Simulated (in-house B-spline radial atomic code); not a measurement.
**Bh⁶⁺: excited configurations**

Wanted: excitation energies of Bh⁶⁺ as differences of total energies (ΔSCF).

The numbers are computed with in-house B-spline radial atomic code version 1 (scalar-relativistic (spin-free one-electron X2C) r2SCAN, spin-polarised, spherical fractional occupations, Fermi nucleus, basis-set limit), except any that are marked as measured or tabulated.

### 1 The atom as given

- element: bohrium (Z = 107)
- charge: +6
- electrons: 101
- configuration: [Rn] 5f14 6d1
- Hamiltonian: scalar-relativistic (X2C)
- nucleus: Fermi, rms radius 5.973 fm

Outer shells as boxes (Hund's rule):

[Rn] 5f14 6d1
```
[Rn] core
5f [↑↓][↑↓][↑↓][↑↓][↑↓][↑↓][↑↓]
6d [↑ ][  ][  ][  ][  ]
```

Where spins are not typed, each open shell is filled with up spins first.

Settings, as recorded:

```ini
Z = 107
electrons = 101.0
configuration = [Rn] 5f14 6d1
hamiltonian = x2c
method = r2scan
spin_polarised = True
nucleus = fermi
rms_radius = 5.973322202599964
mass_number = 270
atomic_mass = 270.133366
speed_of_light = 137.035999084
```

From the earlier run of the reference: total energy -41554.882289 hartree. Levels, eight at most:

```tsv
orbital	occupation	energy (eV)	<r> (bohr)
5d down	5	-279.35	0.6501
6s up	1	-168.88	1.051
6s down	1	-168.51	1.048
6p up	3	-114.81	1.277
6p down	3	-113.94	1.271
5f up	7	-107.43	0.8222
5f down	7	-107.23	0.8196
6d up	1	-67.073	1.684
```

### 2 Run with [Xe] 4f14 5d9 5f14 6s2 6p6 6d1 7s1

The settings differ from step 1 so:

```diff
@@ -2,3 +2,3 @@
 electrons = 101.0
-configuration = [Rn] 5f14 6d1
+configuration = [Xe] 4f14 5d9 5f14 6s2 6p6 6d1 7s1
 hamiltonian = x2c
```

Results of the run (chosen fields of its result record, rounded):

```text
status: converged
iterations: 9
energy [hartree]: {"total": -41546.7421386, "kinetic": 56592.8735475, "nuclear": -112311.962563, "coulomb": 14821.188546, "xc": -648.841668924}
orbitals [hartree, bohr; first row names the columns]:
  - ["name", "occ", "eps", "<r>"]
  - ["1s up", 1.0, -6214.6963, 0.0096561]
  - ["1s down", 1.0, -6214.6942, 0.0096561]
  - ["2s up", 1.0, -1240.2585, 0.04361]
  - ["2s down", 1.0, -1240.2376, 0.04361]
  - ["2p up", 3.0, -976.00487, 0.042979]
  - ["2p down", 3.0, -975.9865, 0.042978]
  - ["3s up", 1.0, -330.9908, 0.11558]
  - ["3s down", 1.0, -330.98536, 0.11558]
  - ["3p up", 3.0, -259.53216, 0.12291]
  - ["3p down", 3.0, -259.52587, 0.12291]
  - ["3d up", 5.0, -206.03651, 0.11448]
  - ["3d down", 5.0, -206.02238, 0.11448]
  - ["4s up", 1.0, -94.510462, 0.24859]
  - ["4s down", 1.0, -94.495058, 0.24862]
  - ["4p up", 3.0, -71.134369, 0.27313]
  - ["4p down", 3.0, -71.123911, 0.27314]
  - ["4d up", 5.0, -50.959099, 0.28444]
  - ["4d down", 5.0, -50.94554, 0.28444]
  - ["5s up", 1.0, -25.575239, 0.49853]
  - ["5s down", 1.0, -25.517672, 0.49831]
  - ["5p up", 3.0, -17.893087, 0.56569]
  - ["5p down", 3.0, -17.82798, 0.56568]
  - ["4f up", 7.0, -32.418062, 0.2723]
  - ["4f down", 7.0, -32.402436, 0.27227]
  - ["5d up", 5.0, -10.756114, 0.64639]
  - ["5d down", 4.0, -10.69356, 0.64684]
  - ["5f up", 7.0, -4.3665601, 0.80298]
  - ["5f down", 7.0, -4.3128481, 0.80321]
  - ["6s up", 1.0, -6.5208402, 1.0366]
  - ["6s down", 1.0, -6.4887657, 1.0355]
  - ["6p up", 3.0, -4.4629706, 1.2559]
  - ["6p down", 3.0, -4.4181773, 1.2457]
  - ["6d up", 1.0, -2.6427483, 1.6464]
  - ["7s up", 1.0, -2.4193632, 2.1443]
sum_r [bohr^k]: {"-1": 1130.993, "1": 46.09151, "2": 41.57212}
energy_minus_base [hartree]: 8.14015045
```

Wall time 0.32 s (1 thread, shared host).

energy_minus_base is the energy less that of the reference run. Meta-GGA runs start from a PBE run whose iterations are not counted.

### 3 Run with [Rn] 5f14 7s1

The settings differ from step 2 so:

```diff
@@ -2,3 +2,3 @@
 electrons = 101.0
-configuration = [Xe] 4f14 5d9 5f14 6s2 6p6 6d1 7s1
+configuration = [Rn] 5f14 7s1
 hamiltonian = x2c
```

From the record:

```text
status: converged
iterations: 9
energy [hartree]: {"total": -41554.6896725, "kinetic": 56600.196768, "nuclear": -112367.268705, "coulomb": 14862.214614, "xc": -649.832349519}
orbitals [hartree, bohr; first row names the columns]:
  - ["name", "occ", "eps", "<r>"]
  - ["1s up", 1.0, -6214.1691, 0.009656]
  - ["1s down", 1.0, -6214.1671, 0.009656]
  - ["2s up", 1.0, -1239.7221, 0.04361]
  - ["2s down", 1.0, -1239.7212, 0.04361]
  - ["2p up", 3.0, -975.46843, 0.042979]
  - ["2p down", 3.0, -975.46787, 0.042979]
  - ["3s up", 1.0, -330.50281, 0.11558]
  - ["3s down", 1.0, -330.5022, 0.11558]
  - ["3p up", 3.0, -259.04555, 0.12291]
  - ["3p down", 3.0, -259.04502, 0.12291]
  - ["3d up", 5.0, -205.54286, 0.11449]
  - ["3d down", 5.0, -205.54225, 0.11449]
  - ["4s up", 1.0, -94.040817, 0.24862]
  - ["4s down", 1.0, -94.039411, 0.24862]
  - ["4p up", 3.0, -70.669811, 0.27317]
  - ["4p down", 3.0, -70.668332, 0.27317]
  - ["4d up", 5.0, -50.494387, 0.2845]
  - ["4d down", 5.0, -50.492771, 0.2845]
  - ["5s up", 1.0, -25.137267, 0.49914]
  - ["5s down", 1.0, -25.135594, 0.49913]
  - ["5p up", 3.0, -17.477365, 0.56717]
  - ["5p down", 3.0, -17.475693, 0.56712]
  - ["4f up", 7.0, -31.953837, 0.27239]
  - ["4f down", 7.0, -31.952423, 0.27238]
  - ["5d up", 5.0, -10.37503, 0.65014]
  - ["5d down", 5.0, -10.372292, 0.65008]
  - ["6s up", 1.0, -6.2995446, 1.0467]
  - ["6s down", 1.0, -6.2994245, 1.0469]
  - ["6p up", 3.0, -4.2914377, 1.2727]
  - ["6p down", 3.0, -4.2872138, 1.2653]
  - ["5f up", 7.0, -4.051003, 0.81969]
  - ["5f down", 7.0, -4.046211, 0.81864]
  - ["7s up", 1.0, -2.3525875, 2.193]
sum_r [bohr^k]: {"-1": 1131.507, "1": 45.5436, "2": 40.13018}
energy_minus_base [hartree]: 0.192616547
```

Run time: 0.32 s. Hardware: 1 thread, shared host.

### 4 [Rn] 5f13 6d1 7p1

The settings differ from step 3 so:

```diff
@@ -2,3 +2,3 @@
 electrons = 101.0
-configuration = [Rn] 5f14 7s1
+configuration = [Rn] 5f13 6d1 7p1
 hamiltonian = x2c
```

From the record:

```text
status: converged
iterations: 8
energy [hartree]: {"total": -41552.5510325, "kinetic": 56598.1558085, "nuclear": -112327.018939, "coulomb": 14825.4467794, "xc": -649.134681403}
orbitals [hartree, bohr; first row names the columns]:
  - ["name", "occ", "eps", "<r>"]
  - ["1s up", 1.0, -6214.539, 0.009656]
  - ["1s down", 1.0, -6214.5381, 0.009656]
  - ["2s up", 1.0, -1240.1077, 0.043611]
  - ["2s down", 1.0, -1240.1049, 0.043611]
  - ["2p up", 3.0, -975.8537, 0.04298]
  - ["2p down", 3.0, -975.85067, 0.04298]
  - ["3s up", 1.0, -330.91642, 0.11558]
  - ["3s down", 1.0, -330.90404, 0.11558]
  - ["3p up", 3.0, -259.45991, 0.12292]
  - ["3p down", 3.0, -259.44624, 0.12291]
  - ["3d up", 5.0, -205.95628, 0.11449]
  - ["3d down", 5.0, -205.94427, 0.11449]
  - ["4s up", 1.0, -94.446137, 0.2486]
  - ["4s down", 1.0, -94.438682, 0.24862]
  - ["4p up", 3.0, -71.071781, 0.27315]
  - ["4p down", 3.0, -71.06716, 0.27316]
  - ["4d up", 5.0, -50.89651, 0.28448]
  - ["4d down", 5.0, -50.890333, 0.28448]
  - ["5s up", 1.0, -25.539029, 0.49886]
  - ["5s down", 1.0, -25.503822, 0.49867]
  - ["5p up", 3.0, -17.868954, 0.56635]
  - ["5p down", 3.0, -17.826418, 0.56618]
  - ["4f up", 7.0, -32.361901, 0.27234]
  - ["4f down", 7.0, -32.350014, 0.27233]
  - ["5d up", 5.0, -10.746946, 0.64787]
  - ["5d down", 5.0, -10.700831, 0.64771]
  - ["6s up", 1.0, -6.5660777, 1.0376]
  - ["6s down", 1.0, -6.5221407, 1.0374]
  - ["6p up", 3.0, -4.509431, 1.2516]
  - ["6p down", 3.0, -4.4602134, 1.2478]
  - ["5f up", 7.0, -4.3809246, 0.8072]
  - ["5f down", 6.0, -4.3314646, 0.80611]
  - ["6d up", 1.0, -2.6748903, 1.6408]
  - ["7p up", 1.0, -1.8788955, 2.5996]
sum_r [bohr^k]: {"-1": 1131.126, "1": 46.44546, "2": 43.74298}
energy_minus_base [hartree]: 2.33125662
```

It took 0.3 s on 1 thread, shared host.

### 5 Configuration [Xe] 4f14 5d9 5f14 6s2 6p6 6d1 6f1

The settings differ from step 4 so:

```diff
@@ -2,3 +2,3 @@
 electrons = 101.0
-configuration = [Rn] 5f13 6d1 7p1
+configuration = [Xe] 4f14 5d9 5f14 6s2 6p6 6d1 6f1
 hamiltonian = x2c
```

From the record:

```text
status: converged
iterations: 8
energy [hartree]: {"total": -41545.7078389, "kinetic": 56590.4386068, "nuclear": -112302.337906, "coulomb": 14814.9223711, "xc": -648.730910427}
orbitals [hartree, bohr; first row names the columns]:
  - ["name", "occ", "eps", "<r>"]
  - ["1s up", 1.0, -6214.7723, 0.009656]
  - ["1s down", 1.0, -6214.7724, 0.009656]
  - ["2s up", 1.0, -1240.326, 0.04361]
  - ["2s down", 1.0, -1240.3059, 0.043609]
  - ["2p up", 3.0, -976.07226, 0.042979]
  - ["2p down", 3.0, -976.05446, 0.042978]
  - ["3s up", 1.0, -331.05363, 0.11558]
  - ["3s down", 1.0, -331.04801, 0.11558]
  - ["3p up", 3.0, -259.59496, 0.12291]
  - ["3p down", 3.0, -259.58833, 0.12291]
  - ["3d up", 5.0, -206.09906, 0.11448]
  - ["3d down", 5.0, -206.08484, 0.11448]
  - ["4s up", 1.0, -94.572154, 0.24859]
  - ["4s down", 1.0, -94.557913, 0.24862]
  - ["4p up", 3.0, -71.195909, 0.27312]
  - ["4p down", 3.0, -71.186837, 0.27314]
  - ["4d up", 5.0, -51.020516, 0.28444]
  - ["4d down", 5.0, -51.00839, 0.28444]
  - ["5s up", 1.0, -25.637235, 0.49853]
  - ["5s down", 1.0, -25.579679, 0.49831]
  - ["5p up", 3.0, -17.955403, 0.56564]
  - ["5p down", 3.0, -17.890146, 0.5657]
  - ["4f up", 7.0, -32.479536, 0.2723]
  - ["4f down", 7.0, -32.464737, 0.27227]
  - ["5d up", 5.0, -10.817464, 0.64628]
  - ["5d down", 4.0, -10.755972, 0.64683]
  - ["5f up", 7.0, -4.4263075, 0.80242]
  - ["5f down", 7.0, -4.3743286, 0.80269]
  - ["6s up", 1.0, -6.5784749, 1.0359]
  - ["6s down", 1.0, -6.5480337, 1.0347]
  - ["6p up", 3.0, -4.5159236, 1.2502]
  - ["6p down", 3.0, -4.4728608, 1.2438]
  - ["6d up", 1.0, -2.6783141, 1.6329]
  - ["6f up", 1.0, -1.3984517, 2.5812]
sum_r [bohr^k]: {"-1": 1130.897, "1": 46.48209, "2": 43.79978}
energy_minus_base [hartree]: 9.17445015
```

Run time: 0.33 s. Hardware: 1 thread, shared host.

Radial density 4πr²n(r) and radial functions P(r) = rR(r):

```tsv
r (bohr)	4πr²n	5d down	6d up	6f up
0.00147	117.9	0.0002	0.0001	0.0000
0.00233	154.6	0.0007	0.0003	0.0000
0.00369	181.6	0.0022	0.0008	0.0000
0.00584	182.2	0.0068	0.0026	0.0000
0.00925	154.5	0.0209	0.0080	0.0001
0.0146	141.7	0.0601	0.0229	0.0005
0.0232	192.1	0.1600	0.0610	0.0023
0.0366	217.7	0.3557	0.1353	0.0096
0.0580	171.5	0.5908	0.2237	0.0347
0.0917	217.1	0.5080	0.1883	0.0968
0.145	154.4	-0.2700	-0.1111	0.1816
0.230	167.3	-0.8495	-0.3089	0.1611
0.364	78.71	0.2862	0.1646	-0.0906
0.575	63.50	1.4632	0.4373	-0.3135
0.910	31.36	0.8543	-0.3477	-0.1010
1.44	9.630	0.1448	-0.9214	0.4064
2.28	1.205	0.0054	-0.5404	0.7099
3.61	0.1986	0.0000	-0.0895	0.4354
5.71	0.004513	0.0000	-0.0023	0.0671
9.03	1.671e-06	0.0000	0.0000	0.0013
```

On the record's full grid the radial density has clear maxima near r = 0.0046, 0.029, 0.092, 0.23 bohr.

### 6 [Xe] 4f14 5d10 5f14 6s2 6p5 6d2

The settings differ from step 5 so:

```diff
@@ -2,3 +2,3 @@
 electrons = 101.0
-configuration = [Xe] 4f14 5d9 5f14 6s2 6p6 6d1 6f1
+configuration = [Xe] 4f14 5d10 5f14 6s2 6p5 6d2
 hamiltonian = x2c
```

From the record:

```text
status: converged
iterations: 7
energy [hartree]: {"total": -41553.1914317, "kinetic": 56596.3360771, "nuclear": -112361.708267, "coulomb": 14862.0205023, "xc": -649.839743616}
orbitals [hartree, bohr; first row names the columns]:
  - ["name", "occ", "eps", "<r>"]
  - ["1s up", 1.0, -6214.2042, 0.009656]
  - ["1s down", 1.0, -6214.2002, 0.009656]
  - ["2s up", 1.0, -1239.7326, 0.04361]
  - ["2s down", 1.0, -1239.727, 0.04361]
  - ["2p up", 3.0, -975.47914, 0.042979]
  - ["2p down", 3.0, -975.47243, 0.042979]
  - ["3s up", 1.0, -330.50588, 0.11558]
  - ["3s down", 1.0, -330.50438, 0.11558]
  - ["3p up", 3.0, -259.04899, 0.12291]
  - ["3p down", 3.0, -259.04712, 0.12291]
  - ["3d up", 5.0, -205.54603, 0.11449]
  - ["3d down", 5.0, -205.54199, 0.11449]
  - ["4s up", 1.0, -94.046509, 0.24862]
  - ["4s down", 1.0, -94.040762, 0.24863]
  - ["4p up", 3.0, -70.674936, 0.27317]
  - ["4p down", 3.0, -70.670197, 0.27316]
  - ["4d up", 5.0, -50.499691, 0.28451]
  - ["4d down", 5.0, -50.493809, 0.28449]
  - ["5s up", 1.0, -25.149007, 0.49909]
  - ["5s down", 1.0, -25.131247, 0.49921]
  - ["5p up", 3.0, -17.487755, 0.56702]
  - ["5p down", 3.0, -17.474495, 0.56715]
  - ["4f up", 7.0, -31.959302, 0.27239]
  - ["4f down", 7.0, -31.953386, 0.27237]
  - ["5d up", 5.0, -10.382895, 0.65006]
  - ["5d down", 5.0, -10.370534, 0.6495]
  - ["5f up", 7.0, -4.061156, 0.82123]
  - ["5f down", 7.0, -4.0307992, 0.81402]
  - ["6s up", 1.0, -6.3203977, 1.0502]
  - ["6s down", 1.0, -6.2455135, 1.0415]
  - ["6p up", 3.0, -4.3279503, 1.2731]
  - ["6p down", 2.0, -4.2105501, 1.2625]
  - ["6d up", 2.0, -2.5523903, 1.6633]
sum_r [bohr^k]: {"-1": 1131.45, "1": 45.38055, "2": 39.15757}
energy_minus_base [hartree]: 1.69085739
```

Run time: 0.27 s. Hardware: 1 thread, shared host.

### 7 All configurations in order

| net move | configuration | 2|M_S|+1 | energy above the reference (eV) | largest <r> (bohr) |
| --- | --- | --- | --- | --- |
| 6d → 7s | [Rn] 5f14 7s1 | 2 | 5.241 | 2.19 |
| 6p → 6d | [Xe] 4f14 5d10 5f14 6s2 6p5 6d2 | 4 | 46.011 | 1.66 |
| 5f → 7p | [Rn] 5f13 6d1 7p1 | 4 | 63.437 | 2.60 |
| 5d → 7s | [Xe] 4f14 5d9 5f14 6s2 6p6 6d1 7s1 | 4 | 221.50 | 2.14 |
| 5d → 6f | [Xe] 4f14 5d9 5f14 6s2 6p6 6d1 6f1 | 4 | 249.65 | 2.58 |

What this shows: The lowest of them is 6d → 7s at 5.241 eV and the highest 5d → 6f at 249.65 eV. 2 of them lie more than 60 % above minus the reference's highest level (67.073 eV), in the range where a state can decay by emitting an electron. The reference has 2|M_S|+1 = 2; 4 of the configurations differ from it in spin. These are spherical averages at the typed spins, not spectroscopic levels.
